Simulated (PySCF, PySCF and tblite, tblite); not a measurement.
# C7H12O: telling isomers apart by computed NMR, part 2 of 2

PySCF and tblite. Atoms count from 0. Earlier steps stand in the parts before.

## (7) The ensemble, isomer B: properties at PBE0/pcSseg-1

What the job is given:

```
{"job": {"study": "conf", "smiles": "C[C@@H]1C[C@H]2CC[C@@H]1O2", "search": {"seed": 6436, "n_embed": 45, "ff_keep": 10, "window": 2.5, "nmax": 6, "temps": [250, 298.15, 350], "t_ref": 298.15, "order": 0.002}, "level": {"nmr": {"xc": "PBE0", "basis": "pcSseg-1"}}, "kind": "conf"}, "charge": 0, "multiplicity": 1}
C      2.227749     0.345540    -0.745616
C      0.983324     0.298493     0.131137
C      0.523574    -1.144309     0.428816
C     -0.880622    -1.146127    -0.202530
C     -1.830295    -0.350041     0.713939
C     -1.380228     1.090821     0.412311
C     -0.260695     0.834068    -0.614843
O     -0.727424    -0.297789    -1.323916
H      2.512359     1.376321    -0.947497
H      2.031447    -0.152464    -1.692461
H      3.060085    -0.152015    -0.251998
H      1.162168     0.864703     1.047464
H      0.498139    -1.376471     1.491216
H      1.165727    -1.866852    -0.073621
H     -1.248088    -2.122931    -0.510784
H     -1.713568    -0.624589     1.759992
H     -2.866475    -0.512664     0.421539
H     -2.183286     1.672467    -0.037657
H     -1.015513     1.618353     1.290932
H     -0.063526     1.656165    -1.299459
```

Output:

```text
conformer  sym    E(xTB)   E(DFT)   G(298.15 K)  weight  dipole/D
    1     C1      0.000    0.000    0.000   1.0000    1.571

mean shielding (ppm) by class
class atoms           250 K   298.15 K      350 K
  0 C  0            163.472    163.472    163.472
  1 C  1            145.426    145.426    145.426
  2 C  2            144.188    144.188    144.188
  3 C  3            107.773    107.773    107.773
  4 C  4            154.082    154.082    154.082
  5 C  5            154.048    154.048    154.048
  6 C  6            102.941    102.941    102.941
  7 O  7            234.634    234.634    234.634
  8 H  8,9,10        30.715     30.715     30.715
  9 H  11            30.203     30.203     30.203
 10 H  12             30.26      30.26      30.26
 11 H  13            30.589     30.589     30.589
 12 H  14            27.274     27.274     27.274
 13 H  15            30.536     30.536     30.536
 14 H  16            30.041     30.041     30.041
 15 H  17              30.0       30.0       30.0
 16 H  18            30.474     30.474     30.474
 17 H  19            27.798     27.798     27.798
```

Wall time 48 s (1 thread of Arm Neoverse N1, shared host). This counts the runs that the step sums up.

The search (ETKDG and KDG, MMFF94s, GFN2-xTB) embedded 45 structures, kept 1 distinct ones after the force field and 1 after xTB; 1 was carried on (window 2.5 kcal/mol at the search's own energies). Energies: PBE0/pcSseg-1 with D3(BJ).

Conformer by conformer (298 K):

```
no.  group  mirror pair  ΔE xTB  ΔE DFT    ΔG  weight (%)  μ (D)     A, B, C (GHz)
  1     C1           no    0.00    0.00  0.00       100.0   1.57  3.75, 1.97, 1.78
```

Energies in kcal/mol. ΔG holds xTB vibrations and rotation, symmetry numbers and mirror pairs.

Shifts against references run at the same level ($^{17}$O H2O 336.1, $^{13}$C TMS 186.9, $^{1}$H TMS 31.72 ppm of shielding), by class of atoms, at 298 K:

```
      atoms                        environment  average
         C6                 sp3 CH bonded to O     84.0
         C3                 sp3 CH bonded to O     79.2
         C2                  sp3 CH2 in a ring     42.7
         C1                   sp3 CH in a ring     41.5
         C5                  sp3 CH2 in a ring     32.9
         C4                  sp3 CH2 in a ring     32.8
         C0                      methyl carbon     23.5
        H14  hydrogen on an sp3 CH bonded to O     4.44
        H19  hydrogen on an sp3 CH bonded to O     3.92
        H17   hydrogen on an sp3 CH2 in a ring     1.72
        H16   hydrogen on an sp3 CH2 in a ring     1.68
        H11    hydrogen on an sp3 CH in a ring     1.51
        H12   hydrogen on an sp3 CH2 in a ring     1.46
        H18   hydrogen on an sp3 CH2 in a ring     1.24
        H15   hydrogen on an sp3 CH2 in a ring     1.18
        H13   hydrogen on an sp3 CH2 in a ring     1.13
H8, H9, H10        hydrogen on a methyl carbon     1.00
         O7                       ether oxygen    101.4
```

Effective distances for nuclear Overhauser effects, ⟨r⁻⁶⟩^(−1/6) over all pairs of two classes (Å): H12···H13 1.77; H15···H16 1.77; H17···H18 1.77; H11···H18 2.32; H16···H17 2.34; H12···H15 2.35; H11···H12 2.38; H15···H18 2.40.

## (8) Shieldings, isomer B, conformer 1: BLYP/pcSseg-1

What the job is given:

```
{"job": {"xc": "BLYP", "basis": "pcSseg-1", "kind": "nmr", "pop": false}, "charge": 0, "multiplicity": 1}
C      2.227749     0.345540    -0.745616
C      0.983324     0.298493     0.131137
C      0.523574    -1.144309     0.428816
C     -0.880622    -1.146127    -0.202530
C     -1.830295    -0.350041     0.713939
C     -1.380228     1.090821     0.412311
C     -0.260695     0.834068    -0.614843
O     -0.727424    -0.297789    -1.323916
H      2.512359     1.376321    -0.947497
H      2.031447    -0.152464    -1.692461
H      3.060085    -0.152015    -0.251998
H      1.162168     0.864703     1.047464
H      0.498139    -1.376471     1.491216
H      1.165727    -1.866852    -0.073621
H     -1.248088    -2.122931    -0.510784
H     -1.713568    -0.624589     1.759992
H     -2.866475    -0.512664     0.421539
H     -2.183286     1.672467    -0.037657
H     -1.015513     1.618353     1.290932
H     -0.063526     1.656165    -1.299459
```

Output:

```text
coarse grid: 16128 points
cycle   1  E = -348.7025630906  dE =  8.656e-01  |g| = 8.499e-01  |ddm| = 4.079e+00
cycle   2  E = -348.3195028247  dE =  3.831e-01  |g| = 1.582e+00  |ddm| = 2.919e+00
cycle   3  E = -348.8542401655  dE = -5.347e-01  |g| = 2.467e-01  |ddm| = 2.408e+00
cycle   4  E = -348.8649379460  dE = -1.070e-02  |g| = 8.998e-02  |ddm| = 2.784e-01
cycle   5  E = -348.8665964726  dE = -1.659e-03  |g| = 2.272e-02  |ddm| = 9.611e-02
cycle   6  E = -348.8666796386  dE = -8.317e-05  |g| = 9.930e-03  |ddm| = 2.685e-02
cycle   7  E = -348.8667020127  dE = -2.237e-05  |g| = 1.112e-03  |ddm| = 8.959e-03
cycle   8  E = -348.8667023154  dE = -3.026e-07  |g| = 3.510e-04  |ddm| = 1.717e-03
final grid: 154128 points
cycle   9  E = -348.9648711235  dE = -7.151e-05  |g| = 1.404e-02  |ddm| = 5.350e-02
cycle  10  E = -348.9647687151  dE =  1.024e-04  |g| = 2.598e-02  |ddm| = 3.122e-02
cycle  11  E = -348.9649147556  dE = -1.460e-04  |g| = 2.941e-03  |ddm| = 2.160e-02
cycle  12  E = -348.9649164041  dE = -1.649e-06  |g| = 6.428e-04  |ddm| = 3.342e-03
cycle  13  E = -348.9649164833  dE = -7.924e-08  |g| = 1.388e-04  |ddm| = 8.252e-04
cycle  14  E = -348.9649164869  dE = -3.511e-09  |g| = 5.348e-05  |ddm| = 1.738e-04
cycle  15  E = -348.9649164875  dE = -6.768e-10  |g| = 8.087e-06  |ddm| = 5.152e-05
converged SCF energy = -348.9649164875

GIAO shielding tensors (ppm)
atom      isotropic    diamagn.    paramagn.     s11        s22        s33       span
  0 C      153.123     244.762     -91.638    132.016    148.847    178.507     46.491
  1 C      132.741     247.859    -115.118    120.172    125.427    152.625     32.452
  2 C      132.614     249.023    -116.409    114.474    130.918    152.448     37.975
  3 C       93.939     247.957    -154.017     54.300     79.092    148.426     94.126
  4 C      143.029     249.939    -106.910    126.873    136.540    165.673     38.800
  5 C      142.955     248.896    -105.942    126.039    137.352    165.472     39.433
  6 C       88.867     247.403    -158.536     54.684     79.552    132.366     77.682
  7 O      219.892     400.544    -180.652    186.837    208.076    264.762     77.925
  8 H       30.670      29.364       1.306     26.094     28.119     37.796     11.702
  9 H       30.762      30.578       0.183     26.666     29.971     35.648      8.982
 10 H       30.917      28.954       1.964     26.454     28.656     37.642     11.187
 11 H       30.156      32.980      -2.823     25.696     29.790     34.983      9.287
 12 H       30.234      31.656      -1.422     26.611     28.353     35.738      9.127
 13 H       30.681      31.961      -1.280     26.037     29.360     36.646     10.609
 14 H       27.262      31.162      -3.900     24.600     24.833     32.353      7.753
 15 H       30.531      30.888      -0.357     26.900     27.967     36.727      9.826
 16 H       30.137      29.816       0.320     25.201     27.428     37.782     12.582
 17 H       30.087      30.064       0.024     25.034     27.522     37.707     12.673
 18 H       30.466      31.144      -0.678     26.796     28.205     36.398      9.602
 19 H       27.801      32.764      -4.964     24.969     26.527     31.906      6.937
```

Wall time 70 s (1 thread of Arm Neoverse N1, shared host).

Key values: HOMO -5.71 eV, LUMO 0.51 eV; dipole 1.45 D.

## (9) Boltzmann average, isomer B: properties at BLYP/pcSseg-1

The job, as its differences from that of step 7:

```diff
@@ -1,2 +1,2 @@
-{"job": {"study": "conf", "smiles": "C[C@@H]1C[C@H]2CC[C@@H]1O2", "search": {"seed": 6436, "n_embed": 45, "ff_keep": 10, "window": 2.5, "nmax": 6, "temps": [250, 298.15, 350], "t_ref": 298.15, "order": 0.002}, "level": {"nmr": {"xc": "PBE0", "basis": "pcSseg-1"}}, "kind": "conf"}, "charge": 0, "multiplicity": 1}
+{"job": {"study": "conf", "smiles": "C[C@@H]1C[C@H]2CC[C@@H]1O2", "search": {"seed": 6436, "n_embed": 45, "ff_keep": 10, "window": 2.5, "nmax": 6, "temps": [250, 298.15, 350], "t_ref": 298.15, "order": 0.002}, "level": {"nmr": {"xc": "BLYP", "basis": "pcSseg-1"}, "change": "BLYP/pcSseg-1"}, "kind": "conf"}, "charge": 0, "multiplicity": 1}
 C      2.227749     0.345540    -0.745616
```

Output:

```text
conformer  sym    E(xTB)   E(DFT)   G(298.15 K)  weight  dipole/D
    1     C1      0.000    0.000    0.000   1.0000    1.452

mean shielding (ppm) by class
class atoms           250 K   298.15 K      350 K
  0 C  0            153.123    153.123    153.123
  1 C  1            132.741    132.741    132.741
  2 C  2            132.613    132.613    132.613
  3 C  3             93.939     93.939     93.939
  4 C  4            143.029    143.029    143.029
  5 C  5            142.955    142.955    142.955
  6 C  6             88.868     88.868     88.868
  7 O  7            219.892    219.892    219.892
  8 H  8,9,10        30.783     30.783     30.783
  9 H  11            30.156     30.156     30.156
 10 H  12            30.234     30.234     30.234
 11 H  13            30.681     30.681     30.681
 12 H  14            27.262     27.262     27.262
 13 H  15            30.532     30.532     30.532
 14 H  16            30.137     30.137     30.137
 15 H  17            30.087     30.087     30.087
 16 H  18            30.466     30.466     30.466
 17 H  19              27.8       27.8       27.8
```

It took 70 s on 1 thread of Arm Neoverse N1, shared host. This counts the runs that the step sums up.

Against the first level, at 298 K (shifts, ppm; largest changes first):

```
atoms  PBE0/pcSseg-1  BLYP/pcSseg-1  change
   O7          101.4          115.7   +14.2
   C6           84.0           89.2    +5.2
   C3           79.2           84.1    +5.0
   C1           41.5           45.3    +3.8
   C2           42.7           45.4    +2.7
   C5           32.9           35.1    +2.2
   C4           32.8           35.0    +2.2
   C0           23.5           24.9    +1.5
  H11           1.51           1.64   +0.13
  H12           1.46           1.57   +0.11
```

Weights: from PBE0/pcSseg-1 energies 1: 100 %; from BLYP/pcSseg-1 energies 1: 100 % (with a dispersion term where the level has one and the same thermal terms, so they don't follow from the SCF energies alone). Times: 48 s and 70 s.

## (10) The test of assignment

What the job is given:

```
{"job": {"study": "set", "relation": "regioisomers", "members": [{"smiles": "[CH3:1][C@:2]12[CH2:3][CH2:4][C@H:5]([CH2:6][CH2:7]1)[O:8]2"}, {"smiles": "[CH3:1][C@@H:2]1[CH2:3][C@H:4]2[CH2:5][CH2:6][C@@H:7]1[O:8]2"}], "charge": 0, "search": {"seed": 6436, "n_embed": 45, "ff_keep": 10, "window": 2.5, "nmax": 6, "temps": [250, 298.15, 350], "t_ref": 298.15, "order": 0.002}, "level": {"nmr": {"xc": "PBE0", "basis": "pcSseg-1"}}, "dp4": {"C": [1.5, 10], "H": [0.12, 10]}, "second_levels": [{"nmr": {"xc": "BLYP", "basis": "pcSseg-1"}, "wide": true, "change": "BLYP/pcSseg-1"}], "kind": "set"}, "charge": 0, "multiplicity": 1}
C      2.061526     0.199019     0.899585
C      0.666422     0.070929     0.329363
C      0.329249    -1.304751    -0.292156
C     -1.204142    -1.324156    -0.171843
C     -1.457078     0.045322     0.488136
C     -1.264254     1.142009    -0.577229
C      0.269122     1.157345    -0.697452
O     -0.337216     0.211222     1.331135
H      2.183084     1.173070     1.365974
H      2.796436     0.086473     0.106686
H      2.225780    -0.567184     1.652586
H      0.678464    -1.384809    -1.319346
H      0.784716    -2.101614     0.294623
H     -1.708966    -1.414768    -1.131247
H     -1.542655    -2.128396     0.479882
H     -2.378310     0.117282     1.063045
H     -1.765843     0.897198    -1.511009
H     -1.645168     2.095442    -0.214014
H      0.621643     0.920273    -1.698921
H      0.682042     2.120773    -0.400834
```

Output:

```text
isomer  G rel   conformers  SMILES
A     0.000      1   C[C@]12CC[C@H](CC1)O2
B     3.784      1   C[C@@H]1C[C@H]2CC[C@@H]1O2

signals of isomer B at the second level: probabilities [0.0, 1.0]
```

The 2 candidates (regioisomers), with energies and dipoles from their ensembles above, at 298 K; shieldings at PBE0/pcSseg-1:

```
isomer                      SMILES  conformers    ΔE    ΔG  μ rms (D)
     A       C[C@]12CC[C@H](CC1)O2           1  0.00  0.00       1.47
     B  C[C@@H]1C[C@H]2CC[C@@H]1O2           1  3.38  3.78       1.57
```

Energies in kcal/mol.

The signals of isomer B, computed at a second level (BLYP/pcSseg-1), stand in for a spectrum. The test takes 7 C values, 12 H values (hydrogens on carbon alone). Each candidate's shieldings are matched to them as sorted lists by a straight-line fit, or by a shift alone where signals are few or close (slope 1; a small slope inflates the errors), and the errors are weighed by Student-t tails (C: width 1.5 ppm, H: width 0.12 ppm).

```
candidate  C slope  C mean error  C largest  H slope  H mean error  H largest   P(C)   P(H)  P(all)
        A     0.95           2.0        3.5     0.61          0.45       1.96    0.0    0.0     0.0
        B     0.94           0.3        1.0     0.98          0.04       0.08  100.0  100.0   100.0
```

Errors in ppm, probabilities in per cent.

## (11) Results

What follows sums up all 2 parts.

| quantity | value |
| --- | --- |
| conformers, isomer A | 1; the first in weight is no. 1 (Cs), 100 % at 298 K |
| root-mean-square dipole, isomer A | 1.47 D |
| averaged $^{13}$C shifts, isomer A (PBE0/pcSseg-1) | 85.3, 79.2, 39.3, 35.4, 23.2 ppm |
| averaged $^{1}$H shifts, isomer A (PBE0/pcSseg-1) | 4.42, 1.87, 1.49, 1.42, 1.36, 1.36 ppm |
| conformers, isomer B | 1; the first in weight is no. 1 (C1), 100 % at 298 K |
| root-mean-square dipole, isomer B | 1.57 D |
| averaged $^{13}$C shifts, isomer B (PBE0/pcSseg-1) | 84.0, 79.2, 42.7, 41.5, 32.9, 32.8, 23.5 ppm |
| averaged $^{1}$H shifts, isomer B (PBE0/pcSseg-1) | 4.44, 3.92, 1.72, 1.68, 1.51, 1.46, 1.24, 1.18, 1.13, 1.00 ppm |
| lowest in free energy | isomer A |
| signals of B (BLYP/pcSseg-1) | best fit B, 100 % |

The search found one conformer for isomer A in the window, so the averages are its own values. The search found one conformer for isomer B in the window, so the averages are its own values. Going from PBE0/pcSseg-1 to BLYP/pcSseg-1 moves O7 of isomer B most, by 14.2 ppm. The test names the right isomer, B, with 100 %. The stand-in spectrum is computed, so it shares geometries and errors with the candidates; a measured one would test harder.
